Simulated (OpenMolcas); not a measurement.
# Eu³⁺ with 6 ligands (fluoride): CASSCF levels and susceptibility

Which state of Eu³⁺ lies lowest among these ligands, how large is the field, and what χT follows?

Method: state-averaged CASSCF, spin-orbit coupling by RASSI with atomic mean-field integrals. Code: OpenMolcas 26.06.

### 1 The system

```
Species                           : Eu³⁺ (europium, Z = 63, 60 electrons)
Basis                             : ANO-RCC-VDZP [7s6p4d2f1g], 152 functions with the ligands
Scalar Hamiltonian                : DKH2, point nucleus
Inactive shells                   : 1s 2s 2p 3s 3p 3d 4s 4p 4d 5s 5p of the metal, and all ligand shells
Active space                      : 6 electrons in 7 orbitals (4f)
Some configurations of this space : 4f⁶
Orbitals                          : optimised for the highest spin of each parity, averaged over all roots
```

The outer shells:

4f6
```
4f [↑ ][↑ ][↑ ][↑ ][↑ ][↑ ][  ]
```

Eu³⁺ is taken with 6 ligands (fluoride) in octahedron coordination (Oh) at 2.31 Å. A charge of +0.5 e stands 3.2 Å behind each ligand. Ligand basis ANO-RCC-VDZP. The distances are assumed, not relaxed.

```xyz
7

Eu    0.0000    0.0000    0.0000
F     2.3100    0.0000    0.0000
F     0.0000    2.3100    0.0000
F    -2.3100    0.0000    0.0000
F     0.0000   -2.3100    0.0000
F     0.0000    0.0000    2.3100
F     0.0000    0.0000   -2.3100
```

Each step is its own input file, run in one work folder so that later steps find the files of earlier ones. Labels, J, g values, rates, χT and fits are worked out afterwards by a script from the matrices that RASSI stores. The input lists half of the charges; inversion (Group=XYZ) makes the rest.

### 2 One- and two-electron integrals

a.inp reads:

```
&GATEWAY
Coord
7

Eu 0.0 0.0 0.0
F 2.310000 0.000000 0.000000
F 0.000000 2.310000 0.000000
F -2.310000 0.000000 0.000000
F 0.000000 -2.310000 0.000000
F 0.000000 0.000000 2.310000
F 0.000000 0.000000 -2.310000
Basis=Eu.ANO-RCC-VDZP,F.ANO-RCC-VDZP
Group=XYZ
NoMove
AngMom=0.0 0.0 0.0
AMFI
RICD
XField
3 Angstrom 0
5.510000 0.000000 0.000000 0.500000
0.000000 5.510000 0.000000 0.500000
0.000000 0.000000 5.510000 0.500000
&SEWARD
```

Launch:

```sh
$ OMP_NUM_THREADS=1 MOLCAS_MEM=2457 MOLCAS_PROJECT=a pymolcas a.inp > a.log
```

Log:

```text
Basis set label: EU.ANO-RCC...7S6P4D2F1G.

      Electronic valence basis set:
      ------------------
      Associated Effective Charge  63.000000 au
      Associated Actual Charge     63.000000 au
      Nuclear Model: Point charge

      Shell  nPrim  nBasis  Cartesian Spherical Contaminant
         s      25       7        X
         p      22       6        X
         d      15       4                 X
         f      11       2                 X
         g       4       1                 X
                  Relativistic Douglas-Kroll-Hess integrals:
                    - DKH order of Hamiltonian: 2
                    - DKH order of Properties : 0
                  Atomic mean-field integrals
```

### 3 CASSCF: septets of even parity, 7 roots

a.inp reads:

```
&RASSCF
FileOrb=start.orb
Symmetry=1
Spin=7
nActEl=6 0 0
Inactive=30 27
Ras2=0 7
CIRoot=7 7 1
SDav=7
CIMx=300
Iter=150 100
PrWF=0.3
OrbListing=Nothing
MaxOrb=0
LevShft=1.0
>>> COPY $Project.JobIph JOB001
```

start.orb holds start orbitals that the driver prepared beforehand, or those of the step before.

Log:

```text
Wave function specifications:
      -----------------------------

      Number of closed shell electrons         114
      Number of electrons in active shells       6
      Max number of holes in RAS1 space          0
      Max nr of electrons in RAS3 space          0
      Number of inactive orbitals               57
      Number of active orbitals                  7
      Number of secondary orbitals              88
      Spin quantum number                      3.0
      State symmetry                             1
Orbital specifications:
      -----------------------

      Symmetry species                           1   2
                                                ag  au
      Frozen orbitals                            0   0
      Inactive orbitals                         30  27
      Active orbitals                            0   7
      RAS1 orbitals                              0   0
      RAS2 orbitals                              0   7
      RAS3 orbitals                              0   0
      Secondary orbitals                        48  40
      Deleted orbitals                           0   0
      Number of basis functions                 78  74
      Number of CSFs                             7
      Number of root(s) required                 7
      Iter CI   SX   CI       RASSCF       Energy    max ROT     max BLB   max BLB  Level Ln srch  Step   QN
          iter iter root      energy       change     param      element    value   shift minimum  type update
 Nr of preliminary CI iterations:   1
      Total energies have been shifted. Add               -11000.00 au
        1   1    9    0  -432.38269621    0.00E+00  -5.33E-02   16  50 2 -3.40E-01*  1.09   0.00    SX    NO
        2   1   11    0  -433.22067521   -8.38E-01* -4.05E-02   30  33 1  1.25E-01*  0.58   0.00    SX    NO
        3   1   10    0  -433.30802907   -8.74E-02*  1.72E-02   17  52 1  5.34E-02*  0.52   0.00    SX    NO
        4   1   10    0  -433.31970644   -1.17E-02* -8.77E-03   30  33 1  2.56E-02*  0.54   0.00    SX    NO
        5   1    9    0  -433.32191465   -2.21E-03*  7.97E-03   30  33 1  1.17E-02*  0.53   1.52    QN   YES
        6   1    9    0  -433.32254921   -6.35E-04* -5.79E-04   12  44 2 -2.77E-03*  0.54   0.95    QN   YES
        7   1    8    0  -433.32257164   -2.24E-05*  1.74E-04   24  66 2 -8.46E-04*  0.54   0.94    QN   YES
        8   1    7    0  -433.32257492   -3.28E-06* -1.39E-04   18  45 1 -2.29E-04*  0.54   1.26    QN   YES
        9   1    6    0  -433.32257532   -4.03E-07* -6.40E-05   18  45 1 -8.92E-05   0.54   1.23    QN   YES
       10   1    6    0  -433.32257538   -6.05E-08*  4.37E-05   18  45 1 -3.00E-05   0.54   1.68    LS   YES
       11   1    6    0  -433.32257539   -6.18E-09   1.13E-05   12  47 2  3.79E-05   0.54   0.71    QN   YES
      Convergence after 11 iterations
       12   1    6    0  -433.32257539   -8.03E-09   1.13E-05   12  47 2  1.12E-05   0.54   0.71    QN   YES
      Natural orbitals and occupation numbers for root  1
      sym 2:   1.000000   1.000000   1.000000  -0.000000   1.000000   1.000000   1.000000
      Natural orbitals and occupation numbers for root  2
      sym 2:   1.000000   1.000000   1.000000   1.000000   1.000000   1.000000   0.000000
      Natural orbitals and occupation numbers for root  3
      sym 2:   1.000000   1.000000   0.000000   1.000000   1.000000   1.000000   1.000000
::    RASSCF root number  1 Total energy: -11433.32393676
::    RASSCF root number  2 Total energy: -11433.32393676
::    RASSCF root number  3 Total energy: -11433.32393676
::    RASSCF root number  4 Total energy: -11433.32166701
::    RASSCF root number  5 Total energy: -11433.32166701
::    RASSCF root number  6 Total energy: -11433.32166701
::    RASSCF root number  7 Total energy: -11433.32121646
```

### 4 CASSCF: quintets of even parity, 140 roots

a.inp reads:

```
&RASSCF
FileOrb=start.orb
Symmetry=1
Spin=5
nActEl=6 0 0
Inactive=30 27
Ras2=0 7
CIRoot=140 140 1
SDav=140
CIMx=300
Iter=150 100
PrWF=0.3
OrbListing=Nothing
MaxOrb=0
CIOnly
LevShft=1.0
>>> COPY $Project.JobIph JOB002
```

Launch:

```sh
$ OMP_NUM_THREADS=1 MOLCAS_MEM=2457 MOLCAS_PROJECT=a pymolcas a.inp > a.log
```

Log:

```text
Wave function specifications:
      -----------------------------

      Number of closed shell electrons         114
      Number of electrons in active shells       6
      Max number of holes in RAS1 space          0
      Max nr of electrons in RAS3 space          0
      Number of inactive orbitals               57
      Number of active orbitals                  7
      Number of secondary orbitals              88
      Spin quantum number                      2.0
      State symmetry                             1
Orbital specifications:
      -----------------------

      Symmetry species                           1   2
                                                ag  au
      Frozen orbitals                            0   0
      Inactive orbitals                         30  27
      Active orbitals                            0   7
      RAS1 orbitals                              0   0
      RAS2 orbitals                              0   7
      RAS3 orbitals                              0   0
      Secondary orbitals                        48  40
      Deleted orbitals                           0   0
      Number of basis functions                 78  74
      Number of CSFs                           140
      Number of root(s) required               140
      Iter CI   SX   CI       RASSCF       Energy    max ROT     max BLB   max BLB  Level Ln srch  Step   QN
          iter iter root      energy       change     param      element    value   shift minimum  type update
 Nr of preliminary CI iterations:   1
        1   1    0    0-11433.10010521    0.00E+00   0.00E+00   29  36 2 -1.77E-02*  0.00   0.00    SX    NO
      Natural orbitals and occupation numbers for root  1
      sym 2:   0.934119   0.914173   0.785231   0.897428   0.895399   0.825346   0.748304
      Natural orbitals and occupation numbers for root  2
      sym 2:   0.825362   0.897505   0.934131   0.785218   0.914196   0.895276   0.748313
      Natural orbitals and occupation numbers for root  3
      sym 2:   0.922238   0.876299   0.759876   0.759830   0.848290   0.922299   0.911169
::    RASSCF root number  1 Total energy: -11433.21270520
::    RASSCF root number  2 Total energy: -11433.21270520
::    RASSCF root number  3 Total energy: -11433.21270520
::    RASSCF root number  4 Total energy: -11433.21210116
::    RASSCF root number  5 Total energy: -11433.21210116
::    RASSCF root number  6 Total energy: -11433.19801724
::    RASSCF root number  7 Total energy: -11433.19801724
::    RASSCF root number  8 Total energy: -11433.19801724
::    RASSCF root number  9 Total energy: -11433.19786893
::    RASSCF root number 10 Total energy: -11433.19786893
::    RASSCF root number 11 Total energy: -11433.19748144
::    RASSCF root number 12 Total energy: -11433.19748144
::    RASSCF root number 13 Total energy: -11433.19748144
::    RASSCF root number 14 Total energy: -11433.19646696
::    RASSCF root number 15 Total energy: -11433.19646696
::    RASSCF root number 16 Total energy: -11433.19646696
::    RASSCF root number 17 Total energy: -11433.19520468
::    RASSCF root number 18 Total energy: -11433.19520468
::    RASSCF root number 19 Total energy: -11433.19508463
::    RASSCF root number 20 Total energy: -11433.19508463
::    RASSCF root number 21 Total energy: -11433.19508463
::    RASSCF root number 22 Total energy: -11433.19490333
::    RASSCF root number 23 Total energy: -11433.19126858
::    RASSCF root number 24 Total energy: -11433.19118182
::    RASSCF root number 25 Total energy: -11433.19118182
::    RASSCF root number 26 Total energy: -11433.19118182
::    RASSCF root number 27 Total energy: -11433.19108089
::    RASSCF root number 28 Total energy: -11433.19108089
::    RASSCF root number 29 Total energy: -11433.18980727
::    RASSCF root number 30 Total energy: -11433.18980727
```

CIOnly: the orbitals of an earlier block are kept, and only the CI is solved.

### 5 Reference wave functions, triplets of even parity, 162 roots

a.inp reads:

```
&RASSCF
FileOrb=start.orb
Symmetry=1
Spin=3
nActEl=6 0 0
Inactive=30 27
Ras2=0 7
CIRoot=162 162 1
SDav=588
CIMx=300
Iter=150 100
PrWF=0.3
OrbListing=Nothing
MaxOrb=0
CIOnly
LevShft=1.0
>>> COPY $Project.JobIph JOB003
```

Log:

```text
Wave function specifications:
      -----------------------------

      Number of closed shell electrons         114
      Number of electrons in active shells       6
      Max number of holes in RAS1 space          0
      Max nr of electrons in RAS3 space          0
      Number of inactive orbitals               57
      Number of active orbitals                  7
      Number of secondary orbitals              88
      Spin quantum number                      1.0
      State symmetry                             1
Orbital specifications:
      -----------------------

      Symmetry species                           1   2
                                                ag  au
      Frozen orbitals                            0   0
      Inactive orbitals                         30  27
      Active orbitals                            0   7
      RAS1 orbitals                              0   0
      RAS2 orbitals                              0   7
      RAS3 orbitals                              0   0
      Secondary orbitals                        48  40
      Deleted orbitals                           0   0
      Number of basis functions                 78  74
      Number of CSFs                           588
      Number of root(s) required               162
      Iter CI   SX   CI       RASSCF       Energy    max ROT     max BLB   max BLB  Level Ln srch  Step   QN
          iter iter root      energy       change     param      element    value   shift minimum  type update
 Nr of preliminary CI iterations:   1
        1   1    0    0-11433.09262552    0.00E+00   0.00E+00   29  36 2 -1.95E-02*  0.00   0.00    SX    NO
      Natural orbitals and occupation numbers for root  1
      sym 2:   0.922686   0.796987   0.811778   0.810145   0.922643   0.922517   0.813243
      Natural orbitals and occupation numbers for root  2
      sym 2:   0.922516   0.796895   0.810159   0.811699   0.922643   0.922687   0.813401
      Natural orbitals and occupation numbers for root  3
      sym 2:   0.922655   0.798538   0.811697   0.811534   0.922545   0.922651   0.810379
::    RASSCF root number  1 Total energy: -11433.11946051
::    RASSCF root number  2 Total energy: -11433.11946051
::    RASSCF root number  3 Total energy: -11433.11946051
::    RASSCF root number  4 Total energy: -11433.11462584
::    RASSCF root number  5 Total energy: -11433.11460893
::    RASSCF root number  6 Total energy: -11433.11460893
::    RASSCF root number  7 Total energy: -11433.11460893
::    RASSCF root number  8 Total energy: -11433.11457032
::    RASSCF root number  9 Total energy: -11433.11457032
::    RASSCF root number 10 Total energy: -11433.11457032
::    RASSCF root number 11 Total energy: -11433.11444942
::    RASSCF root number 12 Total energy: -11433.11444942
::    RASSCF root number 13 Total energy: -11433.11440461
::    RASSCF root number 14 Total energy: -11433.11440461
::    RASSCF root number 15 Total energy: -11433.11440461
::    RASSCF root number 16 Total energy: -11433.11414722
::    RASSCF root number 17 Total energy: -11433.11414722
::    RASSCF root number 18 Total energy: -11433.11414722
::    RASSCF root number 19 Total energy: -11433.11366076
::    RASSCF root number 20 Total energy: -11433.11366076
::    RASSCF root number 21 Total energy: -11433.11366076
::    RASSCF root number 22 Total energy: -11433.11348979
::    RASSCF root number 23 Total energy: -11433.11348979
::    RASSCF root number 24 Total energy: -11433.11338106
::    RASSCF root number 25 Total energy: -11433.11338106
::    RASSCF root number 26 Total energy: -11433.11338106
::    RASSCF root number 27 Total energy: -11433.11026191
::    RASSCF root number 28 Total energy: -11433.11019238
::    RASSCF root number 29 Total energy: -11433.11019238
::    RASSCF root number 30 Total energy: -11433.11019238
```

CIOnly: the orbitals of an earlier block are kept, and only the CI is solved.

(Part 1 of 2 ends here.)

Cost: the OpenMolcas run behind this (7 atoms in its input) took 93 s (wall time) on one thread of Arm Neoverse V1. The host was shared with other jobs, which can slow a run.
